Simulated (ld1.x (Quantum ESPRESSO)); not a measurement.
**A TM potential for Pr, from input to tests**

Do these settings give a usable potential? It is generated, then checked for transferability, scattering, ghosts and hardness.

The numbers are computed with ld1.x (Quantum ESPRESSO) 7.5 (PBE, scalar-relativistic, spin-unpolarised reference atom).

### 1 Starting point

Typed settings, in words:

```
element                 : praseodymium (Pr, Z = 59)
type                    : norm-conserving Troullier–Martins (Kleinman–Bylander form)
frozen core             : [Xe]
valence charge          : 5
reference configuration : 4f3 5d0 6s1.5 6p0 (charge +0.5)
partial waves           : 6s (bound): rc 3.45 bohr; 6p (bound, empty): rc 3.20 bohr; 5d (bound, empty): rc 2.30 bohr; 4f (bound): rc 1.30 bohr
local potential         : all-electron potential smoothed inside 1.30 bohr (lloc = -1)
core correction         : a·sin(br)/r model core inside 0.80 bohr
```

An earlier all-electron run gives the scale for the radii.

All-electron outer shells of the reference configuration (PBE, scalar-relativistic, ld1.x):

```tsv
shell	level (eV)	outermost node (bohr)	outermost maximum (bohr)
5s	-41.81	0.74	1.35
5p	-24.26	0.79	1.53
6s	-5.70	1.81	3.75
5d	-4.56	0.91	2.25
4f	-4.00	–	0.69
6p	-3.15	2.16	4.76
```

### 2 Generating the potential

Pr.in reads:

```
 &input
   title='Pr', zed=59., rel=1, dft='PBE', iswitch=3,
   config='[Xe] 4f3 5d0 6s1.5 6p0',
   nld=4, rlderiv=3.75, eminld=-2.0, emaxld=5.0, deld=0.02
 /
 &inputp
   pseudotype=2, tm=.true., lloc=-1, rcloc=1.30,
   nlcc=.true., rcore=0.80,
   file_pseudopw='Pr.UPF', file_wfcaegen='ae.wfc', file_wfcncgen='nc.wfc', file_beta='beta', file_chi='chi'
 /
4
6S  1  0   1.50   0.00  3.45  3.45  0.0
6P  2  1   0.00   0.00  3.20  3.20  0.0
5D  3  2   0.00   0.00  2.30  2.30  0.0
4F  4  3   3.00   0.00  1.30  1.30  0.0
 &test
   configts(1)='4f3 5d0 6s1.5 6p0'
 /
```

Started as:

```console
$ ld1.x < Pr.in > Pr.out
```

What the program wrote to Pr.out (without the banner and most projector matrices):

```text
     Program LD1 v.7.5
     --------------------------- All-electron run ----------------------------

     Pr
     scalar relativistic calculation

     atomic number is 59.00
     dft =PBE   lsd =0 sic =0 latt =0  beta=0.20 tr2=1.0E-14
     Exchange-correlation= PBE
                           (   1   4   3   4   0   0   0)
     mesh =1255 r(mesh) =  99.23220 a.u. xmin = -7.00 dx = 0.01250
     1 Ry =  13.60569312 eV, c = 137.03599908

     n l     nl                  e(Ry)          e(Ha)          e(eV)
     1 0     1S 1( 2.00)     -3073.7378     -1536.8689    -41820.3332
     2 0     2S 1( 2.00)      -494.6551      -247.3276     -6730.1259
     2 1     2P 1( 6.00)      -442.6029      -221.3015     -6021.9193
     3 0     3S 1( 2.00)      -106.8746       -53.4373     -1454.1036
     3 1     3P 1( 6.00)       -90.3909       -45.1954     -1229.8308
     4 0     4S 1( 2.00)       -21.4043       -10.7021      -291.2202
     4 1     4P 1( 6.00)       -16.0204        -8.0102      -217.9682
     3 2     3D 1(10.00)       -67.2598       -33.6299      -915.1160
     5 0     5S 1( 2.00)        -3.0731        -1.5365       -41.8110
     5 1     5P 1( 6.00)        -1.7828        -0.8914       -24.2562
     4 2     4D 1(10.00)        -8.3233        -4.1616      -113.2436
     4 3     4F 1( 3.00)        -0.2937        -0.1469        -3.9960
     5 2     5D 1( 0.00)        -0.3355        -0.1678        -4.5648
     6 0     6S 1( 1.50)        -0.4189        -0.2094        -5.6993
     6 1     6P 1( 0.00)        -0.2312        -0.1156        -3.1452

     final scf error:  8.1E-15 reached in  34 iterations

     Etot =  -18474.500674 Ry,   -9237.250337 Ha, -251358.386777 eV

     Ekin =   19622.448072 Ry,    9811.224036 Ha,  266977.006788 eV
     Encl =  -44810.577210 Ry,  -22405.288605 Ha, -609678.962188 eV
     Eh   =    7145.015101 Ry,    3572.507550 Ha,   97212.882823 eV
     Exc  =    -431.386637 Ry,    -215.693319 Ha,   -5869.314200 eV

     normalization and overlap integrals

     s(1S/1S) =  1.000000  <r> =   0.0241  <r2> =    0.0008  r(max) =   0.0153
     s(2S/2S) =  1.000000  <r> =   0.1031  <r2> =    0.0125  r(max) =   0.0872
     s(2P/2P) =  1.000000  <r> =   0.0905  <r2> =    0.0100  r(max) =   0.0705
     s(3S/3S) =  1.000000  <r> =   0.2723  <r2> =    0.0847  r(max) =   0.2491
     s(3P/3P) =  1.000000  <r> =   0.2704  <r2> =    0.0848  r(max) =   0.2429
     s(4S/4S) =  1.000000  <r> =   0.6225  <r2> =    0.4372  r(max) =   0.5755
     s(4P/4P) =  1.000000  <r> =   0.6594  <r2> =    0.4944  r(max) =   0.6050
     s(3D/3D) =  1.000000  <r> =   0.2475  <r2> =    0.0722  r(max) =   0.2014
     s(5S/5S) =  1.000000  <r> =   1.5077  <r2> =    2.5566  r(max) =   1.3464
     s(5P/5P) =  1.000000  <r> =   1.7653  <r2> =    3.5396  r(max) =   1.5257
     s(4D/4D) =  1.000000  <r> =   0.7273  <r2> =    0.6140  r(max) =   0.6360
     s(4F/4F) =  1.000000  <r> =   1.1911  <r2> =    2.0340  r(max) =   0.6942
     s(5D/5D) =  1.000000  <r> =   3.0811  <r2> =   11.4696  r(max) =   2.2478
     s(6S/6S) =  1.000000  <r> =   4.2723  <r2> =   20.5608  r(max) =   3.7527
     s(6P/6P) =  1.000000  <r> =   5.5544  <r2> =   34.8396  r(max) =   4.7586

     ------------------------ End of All-electron run ------------------------

     --------------------- Generating NC pseudopotential ---------------------

      Generating local potential from pseudized AE potential:
      Matching radius rcloc =   1.3000

      Local pseudo, rcloc= 1.313 Estimated cut-off energy=    14.21 Ry

      Computing core charge for nlcc:

       r > 0.81 : true rho core
       r < 0.81 : rho core = a sin(br)/r    a=  49.09  b=   3.12

      Integrated core pseudo-charge :  26.00

      Wfc   6S  rcut= 3.481  Using Troullier-Martins method

      Wfc   6P  rcut= 3.230  Using Troullier-Martins method

      Wfc   5D  rcut= 2.276  Using Troullier-Martins method

      Wfc   4F  rcut= 1.313  Using Troullier-Martins method

     ------------------- End of pseudopotential generation -------------------

     [... the all-electron block is printed once more ...]


     Computing logarithmic derivative in   3.72934
     Computing logarithmic derivative in   3.72934
     Computing the partial wave expansion
     R is outside the sphere for l=    0 j= 0.00
     R is outside the sphere for l=    1 j= 0.00
     R is outside the sphere for l=    2 j= 0.00
     R is outside the sphere for l=    3 j= 0.00

     ---------------------- Testing the pseudopotential ----------------------

     Pr
     scalar relativistic calculation

     atomic number is 59.00   valence charge is  5.00
     dft =PBE   lsd =0 sic =0 latt =0  beta=0.20 tr2=1.0E-14
     mesh =1255 r(mesh) =  99.23220 xmin = -7.00 dx = 0.01250

     n l     nl             e AE (Ry)        e PS (Ry)    De AE-PS (Ry)
     4 3     4F   1( 3.00)       -0.29370       -0.29367       -0.00003
     3 2     5D   1( 0.00)       -0.33551       -0.33550       -0.00000
     1 0     6S   1( 1.50)       -0.41889       -0.41889        0.00000
     2 1     6P   1( 0.00)       -0.23117       -0.23117       -0.00000

     eps = 2.2E-16  iter =  6

     Etot =  -18474.500674 Ry,   -9237.250337 Ha, -251358.386777 eV
     Etotps =   -67.001878 Ry,     -33.500939 Ha,    -911.606995 eV

     Ekin =      60.443148 Ry,      30.221574 Ha,     822.370920 eV
     Encl =     -52.128092 Ry,     -26.064046 Ha,    -709.238826 eV
     Ehrt =       9.912347 Ry,       4.956173 Ha,     134.864348 eV
     Ecxc =     -63.404920 Ry,     -31.702460 Ha,    -862.667891 eV
     (Ecc =     -55.785230 Ry,     -27.892615 Ha,    -758.996718 eV)
     Epseu=     -21.824360 Ry,     -10.912180 Ha,    -296.935547 eV

     ---------------------- End of pseudopotential test ----------------------
```

It took 3.2 s on 1 thread of AMD EPYC 7R13, shared host. (Generation and the later configuration tests together.)

Partial waves on a coarse radial grid (AE all-electron, PS pseudo):

```tsv
r (bohr)	6s AE	6s PS
0.173	-0.0984	0.0095
0.345	0.0578	0.0194
0.518	0.1590	0.0303
0.690	0.0287	0.0426
0.862	-0.1379	0.0569
1.035	-0.2407	0.0739
1.208	-0.2638	0.0942
1.380	-0.2251	0.1184
1.553	-0.1470	0.1472
1.725	-0.0498	0.1808
1.898	0.0533	0.2195
2.070	0.1521	0.2623
2.242	0.2418	0.3083
2.415	0.3202	0.3559
2.588	0.3860	0.4026
2.760	0.4391	0.4454
2.932	0.4808	0.4825
3.105	0.5121	0.5124
3.278	0.5341	0.5341
3.450	0.5479	0.5479
3.623	0.5548	0.5548
3.795	0.5556	0.5556
3.968	0.5511	0.5511
4.140	0.5423	0.5423
4.312	0.5297	0.5297
4.485	0.5139	0.5139
```

[end of part 1 of 2]
